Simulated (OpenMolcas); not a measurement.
**[CoF6]3− ([CoF6]3-), step by step**

Aim: a series of 11 runs (ROHF/ANO-RCC-MB, CASSCF(6,5)/ANO-RCC-VDZP, CASPT2[IPEA 0](6,5)/ANO-RCC-VDZP, SC-NEVPT2(6,5)/ANO-RCC-VDZP, MC-PDFT[ftBLYP](6,5)/ANO-RCC-VDZP, CASPT2[IPEA 0.1](6,5)/ANO-RCC-VDZP) of CoF6. 

Program for the calculation: OpenMolcas 26.06.

1 further run of the same task is left out (it didn't finish).

## Step 1: The molecule

The species is [CoF6]3− (7 atoms), meant as a quintet with charge -3. SMILES: `[F][Co-3]([F])([F])([F])([F])[F]`. The shape comes from GFN2-xTB, which is rough for such elements, and wasn't checked as a minimum.

Bond lengths: Co1–F2 2.042 Å, Co1–F3 2.042 Å, Co1–F4 2.039 Å, Co1–F5 2.040 Å, Co1–F6 2.042 Å, Co1–F7 2.040 Å. Some angles: F2–Co1–F3 179.9°, F2–Co1–F4 90.0°, F2–Co1–F5 89.9°, F2–Co1–F6 90.1°, F2–Co1–F7 90.0°, F3–Co1–F4 90.1°, F3–Co1–F5 90.0°, F3–Co1–F6 90.0°, F3–Co1–F7 89.9°, F4–Co1–F5 179.9°.

## Step 2: A single-point energy at ROHF/ANO-RCC-MB (DKH2) (run 1)

Input file step1.input:

```
>>> EXPORT MOLCAS_PRINT=2
&GATEWAY
COORD
7
angstrom
Co       0.000330      -0.000530       0.000330
F       -0.021320      -0.012400       2.041830
F        0.020260       0.009720      -2.041860
F        2.039590       0.007630       0.022260
F       -2.039620      -0.005320      -0.019400
F       -0.005850       2.041010       0.009350
F        0.006600      -2.040110      -0.012510
BASIS = ANO-RCC-MB
GROUP = NoSym
&SEWARD
&SCF
UHF
CHARGE = -3
SPIN = 5
PRORBITALS = 1
&RASSCF
FILEORB = $Project.UnaOrb
SPIN = 5
NACTEL = 4 0 0
INACTIVE = 40
RAS2 = 4
OUTORBITALS = Canonical
ORBLISTING = NoCore
```

The run is started by

```bash
$ export MOLCAS_MEM=1860
$ pymolcas step1.input > step1.log
```

The log of the run:

```text
--- Start Module: gateway ---
[...]
--- Stop Module: gateway /rc=_RC_ALL_IS_WELL_ ---
[...]
      Basis functions           48
[...]
--- Start Module: scf ---
[...]
       Convergence after  35 Iterations
[...]
::    Total SCF energy                              -1988.5430128282
[...]
      Total spin, S                                     2.0052427609
[...]
--- Stop Module: scf /rc=_RC_ALL_IS_WELL_ ---
[...]
--- Start Module: rasscf ---
[...]
      Number of active orbitals                  4
[...]
      Spin quantum number                      2.0
[...]
      Active orbitals                            4
[...]
      Number of CSFs                             1
[...]
      Number of root(s) required                 1
[...]
      Convergence after 13 iterations
[...]
      printout of CI-coefficients larger than  0.05 for root  1
      energy=   -1988.537204
      conf/sym  1111     Coeff  Weight
             1  uuuu   1.00000 1.00000
      Natural orbitals and occupation numbers for root  1
      sym 1:   1.000000   1.000000   1.000000   1.000000
      ************************************************************************************************************************
      *                                                    Final results                                                     *
[...]
::    RASSCF root number  1 Total energy:  -1988.53720384
[...]
      Total electronic charge=   84.000000
      Total            charge=   -3.000000
[...]
      Dipole Moment (debye):
      Origin of the operator (angstrom)=    0.0001   -0.0001    0.0001
                   X= -3.3727E-03               Y= -7.8538E-03               Z=  7.0449E-03           Total=  1.1076E-02
      Center of Charge (angstrom)
[...]
--- Stop Module: rasscf /rc=_RC_ALL_IS_WELL_ ---
[...]
```

Run time: 9.3 s. Hardware: 1 thread of Arm Neoverse V2, shared host; peak memory 0.41 GiB.

## Step 3: The excited states at CASSCF(6,5)/ANO-RCC-VDZP (DKH2, RICD fitting, 5 states averaged) (run 2)

Input file step2.inp:

```
>>> EXPORT MOLCAS_PRINT=2

&gateway
 coord
 7
 angstrom
 Co       0.000330      -0.000530       0.000330
 F       -0.021320      -0.012400       2.041830
 F        0.020260       0.009720      -2.041860
 F        2.039590       0.007630       0.022260
 F       -2.039620      -0.005320      -0.019400
 F       -0.005850       2.041010       0.009350
 F        0.006600      -2.040110      -0.012510
 basis
 ANO-RCC-MB
 group
 NoSym

&seward

&rasscf
 fileorb
 $CurrDir/step1.RasOrb
 alter
 1
 1 22 40
 spin
 5
 nactel
 6 0 0
 inactive
 39
 ras2
 5
 ciroot
 5 5 1
 orblisting
 Nothing
>>> COPY $Project.RunFile RUNFIL1
>>> COPY $Project.RasOrb INPORB

&gateway
 coord
 7
 angstrom
 Co       0.000330      -0.000530       0.000330
 F       -0.021320      -0.012400       2.041830
 F        0.020260       0.009720      -2.041860
 F        2.039590       0.007630       0.022260
 F       -2.039620      -0.005320      -0.019400
 F       -0.005850       2.041010       0.009350
 F        0.006600      -2.040110      -0.012510
 basis
 ANO-RCC-VDZP
 group
 NoSym
 ricd

&seward
>>> COPY $Project.RunFile RUNFIL2

&expbas

&rasscf
 fileorb
 $Project.ExpOrb
 spin
 5
 nactel
 6 0 0
 inactive
 39
 ras2
 5
 ciroot
 5 5 1
 orblisting
 NoCore
 orbappear
 Compact
```

The run is started by

```bash
$ export MOLCAS_MEM=1860
$ pymolcas step2.inp > step2.log
```

The log of the run:

```text
--- Start Module: gateway ---
[...]
--- Stop Module: gateway /rc=_RC_ALL_IS_WELL_ ---
[...]
      Basis functions           48
[...]
      Number of active orbitals                  5
[...]
      Spin quantum number                      2.0
[...]
      Active orbitals                            5
[...]
      Number of CSFs                             5
[...]
      Number of root(s) required                 5
[...]
      Convergence after 18 iterations
[...]
      printout of CI-coefficients larger than  0.05 for root  1
      energy=   -1988.528583
      conf/sym  11111     Coeff  Weight
             1  2uuuu   0.99945 0.99890
[...]
      Natural orbitals and occupation numbers for root  1
      sym 1:   2.000000   1.000000   1.000000   1.000000   1.000000
      Natural orbitals and occupation numbers for root  2
      sym 1:   1.000000   2.000000   1.000000   1.000000   1.000000
      Natural orbitals and occupation numbers for root  3
      sym 1:   1.000000   1.000000   2.000000   1.000000   1.000000
[...]
::    RASSCF root number  1 Total energy:  -1988.52858305
::    RASSCF root number  2 Total energy:  -1988.52856735
[...]
      Basis functions          118
[...]
--- Start Module: expbas ---
[...]
--- Stop Module: expbas /rc=_RC_ALL_IS_WELL_ ---
--- Start Module: rasscf ---
[...]
      Convergence after 16 iterations
[...]
      Natural orbitals and occupation numbers for root  2
      sym 1:   1.000000   2.000000   1.000000   1.000000   1.000000
      Natural orbitals and occupation numbers for root  3
      sym 1:   1.000000   1.000000   2.000000   1.000000   1.000000
      Natural orbitals and occupation numbers for root  4
      sym 1:   1.000000   1.000000   1.000000   1.000000   2.000000
      Natural orbitals and occupation numbers for root  5
      sym 1:   1.000000   1.000000   1.000000   2.000000   1.000000
      ************************************************************************************************************************
      *                                                    Final results                                                     *
[...]
::    RASSCF root number  2 Total energy:  -1989.08399633
::    RASSCF root number  3 Total energy:  -1989.08395653
::    RASSCF root number  4 Total energy:  -1989.05070853
::    RASSCF root number  5 Total energy:  -1989.05049115
[...]
      Total electronic charge=   84.000000
      Total            charge=   -3.000000
[...]
      Dipole Moment (debye):
      Origin of the operator (angstrom)=    0.0001   -0.0001    0.0001
                   X=  6.5765E-03               Y= -1.3071E-02               Z=  6.6030E-03           Total=  1.6053E-02
      Center of Charge (angstrom)
[...]
--- Stop Module: rasscf /rc=_RC_ALL_IS_WELL_ ---
[...]
```

Run time: 29 s. Hardware: 1 thread of Arm Neoverse V2, shared host; peak memory 0.41 GiB.

The roots found:

| excited state | energy (eV) |
| --- | --- |
| 1 | 0.001 |
| 2 | 0.002 |
| 3 | 0.907 |
| 4 | 0.912 |

Runs 3 to 5 aren't shown in full; the table further down has their settings and results.

## Step 4: The vertical excitations at MC-PDFT[ftBLYP](6,5)/ANO-RCC-VDZP (DKH2, RICD fitting, 5 states averaged) (run 6)

Input file step6.input:

```
* CoF6 MC-PDFT
&GATEWAY
COORD
7
angstrom
Co       0.000330      -0.000530       0.000330
F       -0.021320      -0.012400       2.041830
F        0.020260       0.009720      -2.041860
F        2.039590       0.007630       0.022260
F       -2.039620      -0.005320      -0.019400
F       -0.005850       2.041010       0.009350
F        0.006600      -2.040110      -0.012510
BASIS
ANO-RCC-VDZP
GROUP
NoSym
RICD
&SEWARD
&RASSCF
FILEORB
$CurrDir/step2.RasOrb
SPIN
5
NACTEL
6 0 0
INACTIVE
39
RAS2
5
CIROOT
5 5 1
ORBLISTING
NoCore
ORBAPPEAR
Compact
&MCPDFT
KSDFT
FT:BLYP
```

The run is started by

```bash
$ export MOLCAS_MEM=1860
$ pymolcas step6.input > step6.log
```

The log of the run:

```text
--- Start Module: gateway ---
[...]
--- Stop Module: gateway /rc=_RC_ALL_IS_WELL_ ---
[...]
      Basis functions          118
[...]
--- Start Module: rasscf ---
[...]
      Number of active orbitals                  5
[...]
      Spin quantum number                      2.0
[...]
      Active orbitals                            5
[...]
      Number of CSFs                             5
[...]
      Number of root(s) required                 5
[...]
      Convergence after  4 iterations
[...]
      printout of CI-coefficients larger than  0.05 for root  1
      energy=   -1989.084022
      conf/sym  11111     Coeff  Weight
             1  2uuuu   0.90663 0.82198
             2  u2uuu   0.26247 0.06889
             3  uu2uu   0.33034 0.10912
[...]
      Natural orbitals and occupation numbers for root  1
      sym 1:   2.000000   1.000000   1.000000   1.000000   1.000000
      Natural orbitals and occupation numbers for root  2
      sym 1:   1.000000   2.000000   1.000000   1.000000   1.000000
      Natural orbitals and occupation numbers for root  3
      sym 1:   1.000000   1.000000   2.000000   1.000000   1.000000
      Natural orbitals and occupation numbers for root  4
      sym 1:   1.000000   1.000000   1.000000   1.000000   2.000000
      Natural orbitals and occupation numbers for root  5
      sym 1:   1.000000   1.000000   1.000000   2.000000   1.000000
      ************************************************************************************************************************
      *                                                    Final results                                                     *
[...]
::    RASSCF root number  1 Total energy:  -1989.08402218
::    RASSCF root number  2 Total energy:  -1989.08399635
[...]
      Total electronic charge=   84.000000
      Total            charge=   -3.000000
[...]
      Dipole Moment (debye):
      Origin of the operator (angstrom)=    0.0001   -0.0001    0.0001
                   X=  6.5768E-03               Y= -1.3072E-02               Z=  6.6034E-03           Total=  1.6054E-02
      Center of Charge (angstrom)
[...]
--- Stop Module: rasscf /rc=_RC_ALL_IS_WELL_ ---
[...]
--- Start Module: mcpdft ---
[...]
 ###    WARNING: Deprecation warning: KSDF should be replaced                ###
 ###    with FUNC keyword                                                    ###
 ###############################################################################
[...]
::    MCPDFT root number  2 Total energy:  -1993.28541512
::    MCPDFT root number  3 Total energy:  -1993.28535074
::    MCPDFT root number  4 Total energy:  -1993.23541418
::    MCPDFT root number  5 Total energy:  -1993.23583070
--- Stop Module: mcpdft /rc=_RC_ALL_IS_WELL_ ---
[...]
```

Run time: 25 s. Hardware: 1 thread of Arm Neoverse V2, shared host; peak memory 0.18 GiB.

The roots found:

| excited state | energy (eV) |
| --- | --- |
| 1 | 0.001 |
| 2 | 0.003 |
| 3 | 1.361 |
| 4 | 1.350 |

Runs 7 to 10 aren't shown in full; the table further down has their settings and results.

## Step 5: The excited states at CASPT2[IPEA 0.1](6,5)/ANO-RCC-VDZP (DKH2, RICD fitting, casscf solver Home, ipea shift 0.1 Eh, pt2 variant MS, 5 states averaged) (run 11)

Input file step11.input:

```
&GATEWAY
COORD
7
angstrom
Co       0.000330      -0.000530       0.000330
F       -0.021320      -0.012400       2.041830
F        0.020260       0.009720      -2.041860
F        2.039590       0.007630       0.022260
F       -2.039620      -0.005320      -0.019400
F       -0.005850       2.041010       0.009350
F        0.006600      -2.040110      -0.012510
BASIS
ANO-RCC-VDZP
GROUP
NoSym
RICD
&SEWARD
&RASSCF
FILEORB
$CurrDir/step2.RasOrb
SPIN
5
NACTEL
6 0 0
INACTIVE
39
RAS2
5
CIROOT
5 5 1
HOME
ORBLISTING
NoCore
ORBAPPEAR
Compact
&CASPT2
MULTISTATE
all
IPEA
0.1
SIG2
0.3
```

The run is started by

```bash
$ export MOLCAS_MEM=1860
$ pymolcas step11.input > step11.log
```

The log of the run:

```text
--- Start Module: gateway ---
[...]
--- Stop Module: gateway /rc=_RC_ALL_IS_WELL_ ---
[...]
      Basis functions          118
[...]
--- Start Module: rasscf ---
[...]
      Number of active orbitals                  5
[...]
      Spin quantum number                      2.0
[...]
      Active orbitals                            5
[...]
      Number of CSFs                             5
[...]
      Number of root(s) required                 5
[...]
      Convergence after  4 iterations
[...]
      printout of CI-coefficients larger than  0.05 for root  1
      energy=   -1989.084022
      conf/sym  11111     Coeff  Weight
             1  2uuuu   0.97986 0.96013
             2  u2uuu  -0.18649 0.03478
             3  uu2uu   0.07122 0.00507
[...]
      Natural orbitals and occupation numbers for root  1
      sym 1:   2.000000   1.000000   1.000000   1.000000   1.000000
      Natural orbitals and occupation numbers for root  2
      sym 1:   1.000000   2.000000   1.000000   1.000000   1.000000
      Natural orbitals and occupation numbers for root  3
      sym 1:   1.000000   1.000000   2.000000   1.000000   1.000000
      Natural orbitals and occupation numbers for root  4
      sym 1:   1.000000   1.000000   1.000000   1.000000   2.000000
      Natural orbitals and occupation numbers for root  5
      sym 1:   1.000000   1.000000   1.000000   2.000000   1.000000
      ************************************************************************************************************************
      *                                                    Final results                                                     *
[...]
::    RASSCF root number  1 Total energy:  -1989.08402218
::    RASSCF root number  2 Total energy:  -1989.08399635
[...]
      Total electronic charge=   84.000000
      Total            charge=   -3.000000
[...]
      Dipole Moment (debye):
      Origin of the operator (angstrom)=    0.0001   -0.0001    0.0001
                   X=  6.5768E-03               Y= -1.3072E-02               Z=  6.6034E-03           Total=  1.6054E-02
      Center of Charge (angstrom)
[...]
--- Stop Module: rasscf /rc=_RC_ALL_IS_WELL_ ---
[...]
--- Start Module: caspt2 ---
[...]
::    MS-CASPT2 Root  2     Total energy:  -1990.76626074
::    MS-CASPT2 Root  3     Total energy:  -1990.76621160
::    MS-CASPT2 Root  4     Total energy:  -1990.71755788
::    MS-CASPT2 Root  5     Total energy:  -1990.71720000
[...]
--- Stop Module: caspt2 /rc=_RC_ALL_IS_WELL_ ---
[...]
```

Wall time 47 s (1 thread of Arm Neoverse V2, shared host); peak memory 0.18 GiB.

The roots found:

| excited state | energy (eV) |
| --- | --- |
| 1 | 0.001 |
| 2 | 0.002 |
| 3 | 1.326 |
| 4 | 1.336 |

## Step 6: All runs side by side

| run | level | integral approximation | task | partner | energy (Eh) | wall time |
| --- | --- | --- | --- | --- | --- | --- |
| 1 | ROHF/ANO-RCC-MB (DKH2) | none | energy | base | -1988.537204 | 9.3 s |
| 2 | CASSCF(6,5)/ANO-RCC-VDZP (DKH2, RICD fitting, 5 states averaged) | RICD | excited | base | -1989.084022 | 29 s |
| 3 | CASSCF(6,5)/ANO-RCC-VDZP (DKH2, RICD fitting, multiplet size 5, 5 states averaged, second multiplicity 3, second roots 15) | RICD | magnetism | base | -1989.084022 | 32 s |
| 4 | CASPT2[IPEA 0](6,5)/ANO-RCC-VDZP (DKH2, RICD fitting, ipea shift 0 Eh, multiplet size 5, pt2 variant XMS, 5 states averaged) | RICD | magnetism | base | -1990.821447 | 2.9 min |
| 5 | SC-NEVPT2(6,5)/ANO-RCC-VDZP (DKH2, RICD fitting, pt2 variant QD-SC-NEVPT2, 5 states averaged) | RICD | excited | base | -1990.722195 | 28 s |
| 6 | MC-PDFT[ftBLYP](6,5)/ANO-RCC-VDZP (DKH2, RICD fitting, 5 states averaged) | RICD | excited | base | -1993.285447 | 25 s |
| 7 | CASPT2[IPEA 0](6,5)/ANO-RCC-VDZP (DKH2, RICD fitting, ipea shift 0 Eh, pt2 variant SS) | RICD | energy | other spin | -1990.707900 | 51 s |
| 8 | SC-NEVPT2(6,5)/ANO-RCC-VDZP (DKH2, RICD fitting, pt2 variant SC-NEVPT2) | RICD | energy | other spin | -1990.671999 | 48 s |
| 9 | CASPT2[IPEA 0](6,5)/ANO-RCC-VDZP (DKH2, RICD fitting, ipea shift 0 Eh, pt2 variant SS) | RICD | energy | base | -1990.771995 | 43 s |
| 10 | SC-NEVPT2(6,5)/ANO-RCC-VDZP (DKH2, RICD fitting, pt2 variant SC-NEVPT2) | RICD | energy | base | -1990.721172 | 38 s |
| 11 | CASPT2[IPEA 0.1](6,5)/ANO-RCC-VDZP (DKH2, RICD fitting, casscf solver Home, ipea shift 0.1 Eh, pt2 variant MS, 5 states averaged) | RICD | excited | base | -1990.766302 | 47 s |

## Step 7: Summary of results

| quantity | value |
| --- | --- |
| run 11, CASPT2[IPEA 0.1](6,5)/ANO-RCC-VDZP: energy of the lowest of 5 roots | -1990.76630 Eh |
| run 11, CASPT2[IPEA 0.1](6,5)/ANO-RCC-VDZP: lowest excitation energy within this active space | 0.00 eV |
| vertical energy of the triplet above the quintet, CASPT2[IPEA 0](6,5)/ANO-RCC-VDZP | 1.744 eV |
| vertical energy of the triplet above the quintet, SC-NEVPT2(6,5)/ANO-RCC-VDZP | 1.338 eV |

In words: At CASPT2[IPEA 0](6,5)/ANO-RCC-VDZP: at this shape the triplet lies 1.74 eV (40 kcal/mol) above the quintet. At SC-NEVPT2(6,5)/ANO-RCC-VDZP: at this shape the triplet lies 1.34 eV (129 kJ/mol) above the quintet. In run 1 the basis is minimal, so the values are rough. All runs together took 8.7 min, the longest 2.9 min.

A small anion of this charge may not be bound in the gas phase; the finite basis can hold electrons that would leave.
